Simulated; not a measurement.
# C3H6BF, SMILES BC1(F)CC1: a geometry optimisation

Computed with an electronic-structure code through its Python package.

Script `run_opt.py`:
```python
'''Relax the C3H6BF molecule.'''

import warnings

import dft as az
import numpy as np

BASIS_SET = 'def2-SVP'
FUNCTIONAL = 'r2scan'

warnings.simplefilter('ignore', az.DeckWarning)

geometry_ang = [
    ('B', (0.089, 1.5848, 0.2536)),
    ('C', (-0.3158, 0.2346, -0.4474)),
    ('F', (-1.0973, 0.2231, -1.6208)),
    ('C', (-0.4686, -0.9374, 0.4705)),
    ('C', (0.7341, -0.8686, -0.3715)),
    ('H', (1.0168, 2.2304, -0.0753)),
    ('H', (-0.6678, 2.1, 1.043)),
    ('H', (-1.231, -1.6819, 0.0913)),
    ('H', (-0.3784, -0.7513, 1.6016)),
    ('H', (1.641, -0.6296, 0.2703)),
    ('H', (0.7433, -1.5612, -1.1948)),
]
mol = az.Crystal.molecule()
for symbol, xyz in geometry_ang:
    mol = mol.atom(symbol, xyz)

base = (
    mol.calculation()
    .basis(gaussian=BASIS_SET)
    .functional(FUNCTIONAL)
)
symbols = [site.symbol for site in mol.cartesian_sites]
start = np.array([site.position_ang for site in mol.cartesian_sites], dtype=float)
def progress(event):
    if event['event'] == 'relax_step':
        row = event['data']
        print(f'step {row["step"]:3d}  E = {row["lagrangian_ev"]:.6f} eV  max force {row["allowed_force_max_ev_ang"]:.4f} eV/A')


rep = base.relax(force_tolerance=0.01, max_steps=100).session().plan().execute(on_event=progress).report
end = np.array(rep['positions_ang'])

print('reference energy %16.6f eV' % rep['reference_energy_ev'])
print('total energy     %16.6f eV' % rep['free_energy_ev'])
print('occupied (up, down):', rep['n_occupied'], ' virtual:', rep['n_virtual'], ' frozen:', rep['n_frozen'])

print('bond        before    after (A)')
for i, j in [(0, 1), (0, 5), (0, 6), (1, 2), (1, 3), (1, 4), (3, 4), (3, 7), (3, 8), (4, 9), (4, 10)]:
    d0, d1 = (np.linalg.norm(xyz[i] - xyz[j]) for xyz in (start, end))
    print(f'{symbols[i]}{i}-{symbols[j]}{j}'.ljust(10), f'{d0:8.4f} {d1:8.4f}')

charges = rep['charge_distribution']
print('dipole moment', round(4.803205 * float(np.linalg.norm(charges['dipole_moment_e_ang'])), 3), 'D')
print('Mulliken:', [(s, round(q, 3)) for s, q in zip(symbols, charges['mulliken_charges_e'])])
```

```console
$ python run_opt.py
step   1  E = -6590.733288 eV  max force 2.1679 eV/A
step   2  E = -6590.972541 eV  max force 1.4265 eV/A
step   3  E = -6591.140300 eV  max force 0.4547 eV/A
step   4  E = -6591.211131 eV  max force 0.4047 eV/A
step   5  E = -6591.232906 eV  max force 0.2575 eV/A
step   6  E = -6591.260875 eV  max force 0.2581 eV/A
step   7  E = -6591.316504 eV  max force 0.4298 eV/A
step   8  E = -6591.363249 eV  max force 0.4570 eV/A
step   9  E = -6591.473144 eV  max force 0.4556 eV/A
step  10  E = -6591.577392 eV  max force 0.4759 eV/A
step  11  E = -6591.657838 eV  max force 0.4757 eV/A
step  12  E = -6591.708250 eV  max force 0.3912 eV/A
step  13  E = -6591.686464 eV  max force 0.8214 eV/A
step  14  E = -6591.741256 eV  max force 0.1612 eV/A
step  15  E = -6591.749270 eV  max force 0.1518 eV/A
step  16  E = -6591.751777 eV  max force 0.0733 eV/A
step  17  E = -6591.753221 eV  max force 0.0706 eV/A
step  18  E = -6591.754003 eV  max force 0.1097 eV/A
step  19  E = -6591.754340 eV  max force 0.0707 eV/A
step  20  E = -6591.754678 eV  max force 0.0147 eV/A
step  21  E = -6591.754722 eV  max force 0.0090 eV/A
step  22  E = -6591.754684 eV  max force 0.0269 eV/A
step  23  E = -6591.754734 eV  max force 0.0041 eV/A
reference energy     -6591.754743 eV
total energy         -6591.754743 eV
occupied (up, down): [19, 19]  virtual: [81, 81]  frozen: 0
bond        before    after (A)
B0-C1        1.5743   1.5255
B0-H5        1.1772   1.2078
B0-H6        1.2089   1.2051
C1-F2        1.4099   1.3799
C1-C3        1.4965   1.5303
C1-C4        1.5248   1.5299
C3-C4        1.4698   1.4821
C3-H7        1.1311   1.0937
C3-H8        1.1499   1.0930
C4-H9        1.1364   1.0930
C4-H10       1.0759   1.0937
dipole moment 1.827 D
Mulliken: [('B', 0.062), ('C', 0.119), ('F', -0.264), ('C', -0.088), ('C', -0.087), ('H', -0.049), ('H', -0.017), ('H', 0.085), ('H', 0.078), ('H', 0.078), ('H', 0.085)]
```

What to keep in mind:
- Total energies depend on the basis set; only differences at equal settings carry meaning.
- The end point is the stationary point reached from this start; no frequency run checks that it is a minimum, and the basis set is modest.
- It ran for 57 s on 1 thread of AMD EPYC 9R45 (Zen 5), on a shared host, peak memory 0.28 GiB.

(Lines on the test bed's own set-up are left out of the output.)
